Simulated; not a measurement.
# A two-dimensional sheet of GaAs of the honeycomb type: a line through an energy map

How does the energy of a two-dimensional sheet of GaAs of the honeycomb type (2 atoms in the cell) vary with lattice constant a of the sheet (both vectors scaled alike), at buckling: height of Ga1 above As2 = 0.000 Å?

Method: DFT LDA, scalar-relativistic, plane waves, PAW.

29 further runs of the same task are left out: 29 set aside as unsound or not needed.

**1. The structure to begin with**

Symmetry: P-6m2, No. 187, hexagonal system. The conventional cell has a = 3.706 Å, b = 3.706 Å, c = 28.000 Å, α = 90.00°, β = 90.00°, γ = 120.00°. Ga (site symmetry -6m2) is surrounded by 3 As at 2.14 Å. Around As (site symmetry -6m2) lie 3 Ga at 2.14 Å.

As a file:

```cif
data_structure
_symmetry_space_group_name_H-M 'P 1'
_symmetry_Int_Tables_number 1
_cell_length_a 3.7060
_cell_length_b 3.7060
_cell_length_c 28.0000
_cell_angle_alpha 90.000
_cell_angle_beta 90.000
_cell_angle_gamma 120.000
_cell_volume 333.04
loop_
_atom_site_label
_atom_site_type_symbol
_atom_site_fract_x
_atom_site_fract_y
_atom_site_fract_z
_atom_site_occupancy
Ga1 Ga 0.33333 0.66667 0.50000 1
As1 As 0.66667 0.33333 0.50000 1
```

This is the geometry of the first run shown, built on a cell relaxed beforehand with the same method.

**2. The scan**

Atoms count from 1 in the order of the input.

The lattice constant and the buckling of a sheet are varied, nothing relaxed.

First coordinate, lattice constant a of the sheet (both vectors scaled alike): 8 values from 3.706 to 4.151 Å. Second coordinate, buckling: height of Ga1 above As2: 8 values from 0.000 to 1.000 Å.

Nothing else is relaxed. Points are written as (first, second).

**3. The run at (3.706 Å, 0.000 Å)**

Along c the cell is not periodic, so the sheet has no images above or below.

The input, input.yaml:

```yaml
crystal:
  lattice:
    - [3.706, 0.0, 0.0]
    - [-1.853, 3.2094901464, 0.0]
    - [0.0, 0.0, 28.0]
  atoms:
    - { symbol: Ga, position: [0.3333333333, 0.6666666667, 0.5] }
    - { symbol: As, position: [0.6666666667, 0.3333333333, 0.5] }
  periodic: [true, true, false]
basis:
  ecutwfc: 420
kpoints:
  mp_grid: { grid: [12, 12, 1] }
hamiltonian:
  xc: lda
  pseudopotentials: { kind: paw, paw: { folder: soft_1 } }
scf:
  occupations: { method: gaussian, width: 0.02 }
output:
  forces: true
  stress: true
  eigenvalues: true
```

Launch:

```sh
$ dft run input.yaml --threads 1 --pin off --max-ram 3072MiB --backend cpu --events-out ev --progress --plain --runs-dir out
```

Standard output:

```text
Warning: <dir> the record states the generating functional pbe (its physics header spells it `PBE`), which answers neither for hamiltonian.xc's functional nor for the lda family's — results may be inconsistent (PPs are generated against a specific XC)
Warning: <dir> the record states the generating functional pbe (its physics header spells it `PBE`), which answers neither for hamiltonian.xc's functional nor for the lda family's — results may be inconsistent (PPs are generated against a specific XC)
Warning: RAYON_NUM_THREADS=1 ignored (pool sized by the plan → 1); use --threads N
Engine: dft, aarch64-unknown-linux-gnu
Pseudopotentials: kind: paw
Pseudopotential: Ga, paw, valence charge 13, recommended cutoff 420 eV (normal), <dir>
Pseudopotential: As, paw, valence charge 15, recommended cutoff 420 eV (normal), <dir>
Functional definition: SPW92
  exchange = slater_x
  correlation = pw_c
Crystal: 2 atoms, lattice volume = 333.042 Å³
Basis set: ecut = 420 eV, 6525 PW (Γ)
Bands: 18, of which v1, the nominal top of the filled ones, is band 14 counted from 1 (13 counted from 0)
Symmetry: 12 space group operations
Space group: P-6m2 (ITA 187), of the structure as read, at distance tolerance 6.9e-5 Å
k-points: 19 of 144 (time reversal used)
Non-local potential: Ga, projectors of the file, l = 0: 2, l = 1: 2, l = 2: 3, l = 3: 1
Non-local potential: As, projectors of the file, l = 0: 2, l = 1: 2, l = 2: 3, l = 3: 1
PAW form: soft (Blöchl's): semilocal exchange-correlation on the pseudo side does not see the compensation charge
PAW frozen core: Ga, regenerated for the run's functional, and the local potential with it (the file was generated under x = pbe(κ = 0.804, μ = 0.2195149727645171), c = pbe(β = 0.06672455060314922))
PAW frozen core: As, regenerated for the run's functional, and the local potential with it (the file was generated under x = pbe(κ = 0.804, μ = 0.2195149727645171), c = pbe(β = 0.06672455060314922))
PAW one-centre angular grid: Ga, 590 points (default); XC on 64 Gauss nodes
PAW one-centre angular grid: As, 590 points (default); XC on 64 Gauss nodes
Initial density: superposition of atomic densities (neutral atoms: chi_scale 0, normalization atom)
Initial wavefunctions: pseudopotential atomic-orbital guess
Functional: x = slater, c = lda
SCF iter   1: F=—  HF=-8480.009173 eV  |F-HF|=—  |Δ(HF+E_count)|=         —  Δρ=1.70e-2  dr2=1.33e0  ethr=3.10e-3  ⟨swp⟩=11.3  Hψ=2489  notcnv=0
preconditioner: auto → none  [insulator: Δε(μ)=2.417 eV  Ē_g=15.694 eV  σ=0.020 eV  W_gap=1.00  n_scr=16 (ndim 8)  ℏωp=8.6 eV  f_vac=0.816  D(μ)=0.00/eV (n_scr^D=0)  ε∞_Penn≈1.3]
SCF iter   2: F=—  HF=-8479.572209 eV  |F-HF|=—  |Δ(HF+E_count)|=   4.37e-1  Δρ=7.23e-3  dr2=1.08e-1  ethr=3.10e-3  ⟨swp⟩=4.2  Hψ=890  notcnv=0
SCF iter   3: F=—  HF=-8479.546649 eV  |F-HF|=—  |Δ(HF+E_count)|=   2.56e-2  Δρ=2.62e-3  dr2=1.56e-2  ethr=3.85e-4  ⟨swp⟩=3.8  Hψ=841  notcnv=0
SCF iter   4: F=—  HF=-8479.544954 eV  |F-HF|=—  |Δ(HF+E_count)|=   1.70e-3  Δρ=1.30e-3  dr2=2.07e-3  ethr=5.56e-5  ⟨swp⟩=3.7  Hψ=818  notcnv=0
SCF iter   5: F=—  HF=-8479.544686 eV  |F-HF|=—  |Δ(HF+E_count)|=   2.68e-4  Δρ=2.36e-4  dr2=7.73e-5  ethr=7.38e-6  ⟨swp⟩=3.2  Hψ=777  notcnv=0
SCF iter   6: F=—  HF=-8479.544731 eV  |F-HF|=—  |Δ(HF+E_count)|=   4.52e-5  Δρ=6.55e-5  dr2=7.04e-6  ethr=2.76e-7  ⟨swp⟩=2.9  Hψ=717  notcnv=0
SCF iter   7: F=-8479.544729 eV  HF=-8479.544729 eV  |F-HF|=5.81e-8  |Δ(HF+E_count)|=   2.01e-6  Δρ=6.88e-6  dr2=9.53e-8  ethr=3.57e-10  ⟨swp⟩=9.8  Hψ=2780  notcnv=0
SCF 1 converged in 7 iterations: F = -8479.544729 eV  dr2 = 9.53e-8
SCF converged after 7 iterations
Free energy (F): -8479.544729 eV
Harris-Foulkes:  -8479.544729 eV  (|F-HF|=5.81e-8)
Internal energy: -8479.544729 eV  (E = F + TS)
E sigma→0 (E₀):  -8479.544729 eV
Fermi energy:    -4.249045 eV
--- Per-component energies (eV) ---
  E_band       = -691.332074
  E_kinetic    = 216.341102
  E_local      = -41662.786194  (includes V_loc(G=0)·N_el)
  E_nonlocal   = -481.170026
  E_hartree    = 20947.666090
  E_xc         = -136.050688
  E_vxc        = -133.845841  (∫ρ·V_xc dr)
  E_paw        = -3846.211885  (= ΣΔE_a)
  E_vpaw       = -525.226049  (= ΣTr[D̂ρ^β])
  E_aug_tail   = -0.000238  (compensation charges beyond the density's cutoff)
  E_ewald      = 16478.863399
  E_core_change = 3.803710  (= ΣΔE_core)
  E_smearing   = -0.000000  (= −TS)
  E_closure    = 0.000000  (closes the sum)
  Σ components = -8479.544729   (vs F -8479.544729, Δ=0.00e0)
--- Forces (eV/Å), atoms counted from 1 ---
  atom   1  Ga    -0.00000000    -0.00000000     0.00000000
  atom   2  As     0.00000000     0.00000000     0.00000000
  max |Σ_I F_I| component: 2.83e-17 eV/Å
--- 2D stress c σ (N/m, compression-positive) ---
       11.492348       0.000000       0.000000
        0.000000      11.492348       0.000000
        0.000000       0.000000       0.000000
  P = ½ c Tr σ = 11.4923 N/m
--- Band table (eV; the first three rows and the last of 19) ---
  k-point 0: bands = ["-40.3501", "-40.3501", "-40.2397", "-40.2397", "-40.2397", "-20.7030", "-20.5277", "-20.5277", "-20.2797", "-20.2797", "-17.9237", "-8.2813", "-5.7321", "-5.7321", "-2.9869", "-1.2676 (-1.2676°)", "-0.2935", "-0.0321"]
  k-point 1: bands = ["-40.3504", "-40.3499", "-40.2397", "-40.2397", "-40.2395", "-20.6980", "-20.5199", "-20.5191", "-20.2825", "-20.2800", "-17.8506", "-8.1845", "-6.6083", "-5.9427", "-2.3594", "-1.1247 (-1.1247°)", "-0.2032", "-0.0869"]
  k-point 2: bands = ["-40.3511", "-40.3496", "-40.2399", "-40.2398", "-40.2387", "-20.6908", "-20.4985", "-20.4914", "-20.2899", "-20.2809", "-17.6287", "-8.1473", "-7.8985", "-6.4300", "-1.9476", "-0.9528 (-0.9528°)", "0.0309", "0.6128"]
  k-point 18: bands = ["-40.3521", "-40.3509", "-40.2410", "-40.2403", "-40.2353", "-20.6763", "-20.3995", "-20.3758", "-20.3156", "-20.2940", "-15.5425", "-12.4947", "-10.0833", "-5.3149", "-3.1832", "0.4774", "1.9215", "2.8568"]
  ° read free of the cell's end (the report's vacuum.weakly_bound_levels)
```

Wall time 12 s (1 thread of Arm Neoverse V1, shared host); peak memory 0.42 GiB.

This gives gap on the mesh 2.13 eV; ionisation potential 5.31 eV; electron affinity 3.18 eV.

**4. Point (3.770 Å, 0.000 Å)**

Edit input.yaml of step 3 so:

```diff
@@ -2,4 +2,4 @@
   lattice:
-    - [3.706, 0.0, 0.0]
-    - [-1.853, 3.2094901464, 0.0]
+    - [3.77, 0.0, 0.0]
+    - [-1.885, 3.2649157723, 0.0]
     - [0.0, 0.0, 28.0]
```

Launch:

```sh
$ dft run input.yaml --threads 1 --pin off --max-ram 3072MiB --backend cpu --events-out ev --progress --plain --runs-dir out
```

Standard output:

```text
[... 35 lines left out ...]
SCF 1 converged in 8 iterations: F = -8479.795973 eV  dr2 = 7.82e-9
SCF converged after 8 iterations
Free energy (F): -8479.795973 eV
Harris-Foulkes:  -8479.795973 eV  (|F-HF|=1.34e-8)
Internal energy: -8479.795973 eV  (E = F + TS)
E sigma→0 (E₀):  -8479.795973 eV
Fermi energy:    -4.420468 eV
--- Per-component energies (eV) ---
  E_band       = -691.372923
  E_kinetic    = 214.730123
  E_local      = -40406.098319  (includes V_loc(G=0)·N_el)
  E_nonlocal   = -481.243023
  E_hartree    = 20319.815261
  E_xc         = -135.169710
  E_vxc        = -132.737779  (∫ρ·V_xc dr)
  E_paw        = -3846.431040  (= ΣΔE_a)
  E_vpaw       = -525.664260  (= ΣTr[D̂ρ^β])
  E_aug_tail   = -0.000221  (compensation charges beyond the density's cutoff)
  E_ewald      = 15850.797246
  E_core_change = 3.803710  (= ΣΔE_core)
  E_smearing   = -0.000000  (= −TS)
  E_closure    = -0.000000  (closes the sum)
  Σ components = -8479.795973   (vs F -8479.795973, Δ=0.00e0)
--- Forces (eV/Å), atoms counted from 1 ---
  atom   1  Ga     0.00000000     0.00000000    -0.00000000
  atom   2  As     0.00000000    -0.00000000     0.00000000
  max |Σ_I F_I| component: 4.63e-18 eV/Å
--- 2D stress c σ (N/m, compression-positive) ---
        8.051691       0.000000       0.000000
       -0.000000       8.051691       0.000000
        0.000000       0.000000       0.000000
  P = ½ c Tr σ = 8.0517 N/m
--- Band table (eV; the first three rows and the last of 19) ---
  k-point 0: bands = ["-40.3854", "-40.3854", "-40.2775", "-40.2775", "-40.2735", "-20.6537", "-20.5054", "-20.5054", "-20.2989", "-20.2989", "-17.7802", "-8.1402", "-5.8800", "-5.8800", "-3.4988", "-1.2909 (-1.2909°)", "-0.2964", "-0.2351"]
  k-point 1: bands = ["-40.3856", "-40.3853", "-40.2776", "-40.2776", "-40.2733", "-20.6503", "-20.4988", "-20.4987", "-20.3012", "-20.2992", "-17.7081", "-8.0481", "-6.7685", "-6.0743", "-2.8020", "-1.1791 (-1.1791°)", "-0.2975", "-0.2119"]
  k-point 2: bands = ["-40.3862", "-40.3850", "-40.2778", "-40.2777", "-40.2727", "-20.6456", "-20.4805", "-20.4772", "-20.3074", "-20.3000", "-17.4908", "-8.2666", "-7.7760", "-6.5270", "-2.2739", "-0.9826 (-0.9826°)", "-0.0107", "0.3244"]
  k-point 18: bands = ["-40.3867", "-40.3859", "-40.2785", "-40.2780", "-40.2700", "-20.6346", "-20.3968", "-20.3883", "-20.3287", "-20.3111", "-15.5403", "-12.4256", "-9.9411", "-5.3423", "-3.2242", "0.4371", "1.5463", "2.6351"]
  ° read free of the cell's end (the report's vacuum.weakly_bound_levels)
```

It took 12 s on 1 thread of Arm Neoverse V1, shared host; peak memory 0.44 GiB.

This gives gap on the mesh 1.84 eV; ionisation potential 5.34 eV; electron affinity 3.50 eV.

**5. Grid point (3.833 Å, 0.000 Å)**

Edit input.yaml of step 4 so:

```diff
@@ -2,4 +2,4 @@
   lattice:
-    - [3.77, 0.0, 0.0]
-    - [-1.885, 3.2649157723, 0.0]
+    - [3.833, 0.0, 0.0]
+    - [-1.9165, 3.3194753727, 0.0]
     - [0.0, 0.0, 28.0]
@@ -22 +22,5 @@
   eigenvalues: true
+  write_density: true
+  write_potential: true
+  elf: true
+  volumetric_format: npy
```

Launch:

```sh
$ dft run input.yaml --threads 1 --pin off --max-ram 3072MiB --backend cpu --events-out ev --progress --plain --runs-dir out
```

Standard output:

```text
[... 35 lines left out ...]
SCF 1 converged in 8 iterations: F = -8479.966705 eV  dr2 = 3.37e-9
  Residual-converged pass: ⟨swp⟩=1.1  Hψ=419  notcnv=0  max |occ|·‖R‖ = 7.0e-9 eV (tolerance 1.0e-8 eV)  dr2=3.37e-9  dr2_onsite=1.18e-8  max |Δocc| = 0.0e0
WARN: The output density's exchange-correlation potential varies sharply where the density is thin. Do not read a vacuum level from v_tot or v_xc, or from such a field of the output density. On a cell that repeats whose density bears no net charge and no dipole along the vacuum's axis use v_es (v_loc + v_h of the components); under efield.dipole_correction with no amplitude use v_es + v_field, which holds any external_charges[].barrier, or the levels of the report's work_function block, which leave it out; under a non-zero efield.amplitude the vacuum is tilted and has no level; on a cell that repeats and bears such a dipole with no correction it is tilted too, and efield.dipole_correction with no amplitude gives each side of its ramp a level where efield: is served; in a cell that repeats whose density bears a net charge (total_charge, or a fill off its count) it is curved and has none; of a slab under crystal.periodic whose density bears no net charge use v_es, which has a level on each side, short of where the two are joined; of another it falls or rises all the way out and has none; of a slab beside external_charges read slab_vacuum_level instead, which it has where they leave it neutral. The grid or the basis barely resolves most such structure, and the values can differ between equally converged runs; as a rule a tighter scf.convergence.dr2_threshold does not remove it. Where the density itself ripples (under the LDA too) a higher basis.ecutwfc lessens it. The files hold the spikes' plane waves up to the density's cutoff. Files: v_tot_of_output_density and the like, and their columns of v_z.tsv (output.write_potential); v_xc_of_output_density and the like, and their columns of v_comp_z.tsv (output.write_potential_components). Measured: with its Gaussian average of σ = 0.25 Å subtracted twice, the exchange-correlation potential is over 0.1 eV at 24 of the grid points where the equally averaged density (valence and model cores) is under 1e-3 e/Å³, and 0.109 eV at the most among them, at an averaged density of 2.8e-6 e/Å³. The input density's (outcome.potential() and, of a run that writes arrays, v_tot and v_xc) is over 0.1 eV, so measured, at 24 points of its own thin density, 0.109 eV at the most. See output.write_potential in the manual, Limitations
SCF converged after 8 iterations
Free energy (F): -8479.966705 eV
Harris-Foulkes:  -8479.966705 eV  (|F-HF|=7.50e-9)
Internal energy: -8479.966705 eV  (E = F + TS)
E sigma→0 (E₀):  -8479.966705 eV
Fermi energy:    -4.676423 eV
--- Per-component energies (eV) ---
  E_band       = -691.487980
  E_kinetic    = 213.259742
  E_local      = -39232.178400  (includes V_loc(G=0)·N_el)
  E_nonlocal   = -481.342405
  E_hartree    = 19733.222891
  E_xc         = -134.364411
  E_vxc        = -131.720674  (∫ρ·V_xc dr)
  E_paw        = -3846.570908  (= ΣΔE_a)
  E_vpaw       = -525.954324  (= ΣTr[D̂ρ^β])
  E_aug_tail   = -0.000216  (compensation charges beyond the density's cutoff)
  E_ewald      = 15264.203293
  E_core_change = 3.803710  (= ΣΔE_core)
  E_smearing   = -0.000000  (= −TS)
  E_closure    = 0.000000  (closes the sum)
  Σ components = -8479.966705   (vs F -8479.966705, Δ=0.00e0)
--- Forces (eV/Å), atoms counted from 1 ---
  atom   1  Ga    -0.00000000     0.00000000    -0.00000000
  atom   2  As    -0.00000000    -0.00000000     0.00000000
  max |Σ_I F_I| component: 3.47e-18 eV/Å
--- 2D stress c σ (N/m, compression-positive) ---
        5.231439      -0.000000       0.000000
       -0.000000       5.231439       0.000000
        0.000000       0.000000       0.000000
  P = ½ c Tr σ = 5.2314 N/m
--- Band table (eV; the first three rows and the last of 19) ---
  k-point 0: bands = ["-40.4226", "-40.4226", "-40.3156", "-40.3156", "-40.3077", "-20.6225", "-20.4943", "-20.4943", "-20.3236", "-20.3236", "-17.6360", "-8.0070", "-6.0062", "-6.0062", "-3.9889", "-1.2957", "-0.4206", "-0.4206"]
  k-point 1: bands = ["-40.4227", "-40.4225", "-40.3156", "-40.3156", "-40.3075", "-20.6199", "-20.4894", "-20.4886", "-20.3255", "-20.3238", "-17.5655", "-7.9192", "-6.9143", "-6.1860", "-3.2371", "-1.2018 (-1.2019°)", "-0.4842", "-0.2225"]
  k-point 2: bands = ["-40.4232", "-40.4222", "-40.3158", "-40.3157", "-40.3070", "-20.6163", "-20.4734", "-20.4730", "-20.3307", "-20.3245", "-17.3544", "-8.3742", "-7.6600", "-6.6077", "-2.6036", "-1.0037 (-1.0038°)", "-0.0633", "0.0307"]
  k-point 18: bands = ["-40.4234", "-40.4229", "-40.3164", "-40.3160", "-40.3048", "-20.6061", "-20.4068", "-20.4022", "-20.3484", "-20.3339", "-15.5324", "-12.3553", "-9.8045", "-5.3642", "-3.2614", "0.4009", "1.1739", "2.4266"]
  ° read free of the cell's end (the report's vacuum.weakly_bound_levels)
```

Run time: 18 s. Hardware: 1 thread of Arm Neoverse V1, shared host; peak memory 0.46 GiB.

Read from this run: gap on the mesh 1.38 eV; ionisation potential 5.36 eV; electron affinity 3.99 eV.

Density in a lattice plane of the grid's cell (edges 3.83 and 3.83 Å, at 0.500 of the third edge), which holds Ga and As.

Ten even steps from ' ' (0.03 e/Å³) to '@' (44.42 e/Å³):
```
                                                
                                                
                                                
                  ......                        
              ..--==--..                        
            ::++%%%%++..                        
          ..==@@@@##--                          
          ::==**++--..                          
          ..::::..                              
                                                
                                ..::::..        
                            ..--++**==::        
                          ..--##@@%%==::        
                          ::++%%%%**::          
                          ::======::            
                          ........              
                                                
                                                
                                                
                                                
```
Columns run along the first of these edges and rows up along the second, over one cell in 24 and 20 even steps from the bottom left corner. Atoms in the plane (fractional): Ga at (0.33, 0.67), As at (0.67, 0.33).

ELF in the same plane.

Ten even steps from '0' (0.00) to '9' (0.75):
```
000124556666666655321000
001234444444444443321000
122333432222233333321111
333333321001133333332222
554432100000123445544444
765431001100134567666666
865321013201245788777778
865310000012467998777889
965310001124689987777899
965321112356999865456899
965433334579997532235799
865433445799974100125799
864433457898741110136899
754334567887521001247888
543334567776421112467776
321123466776533345777654
111113456777766677776532
000112467889999988765321
000013467899999988653210
000123567889998876532100
```
Columns run along the first of these edges and rows up along the second, over one cell in 24 and 20 even steps from the bottom left corner. Atoms in the plane (fractional): Ga at (0.33, 0.67), As at (0.67, 0.33).

Both are smooth fields of the valence electrons: close to the nuclei they are not physical.

The highest ELF values outside the cores: 0.77 beside As, off the lines to its neighbours, 1.4 Å from As.

[end of part 1 of 2]
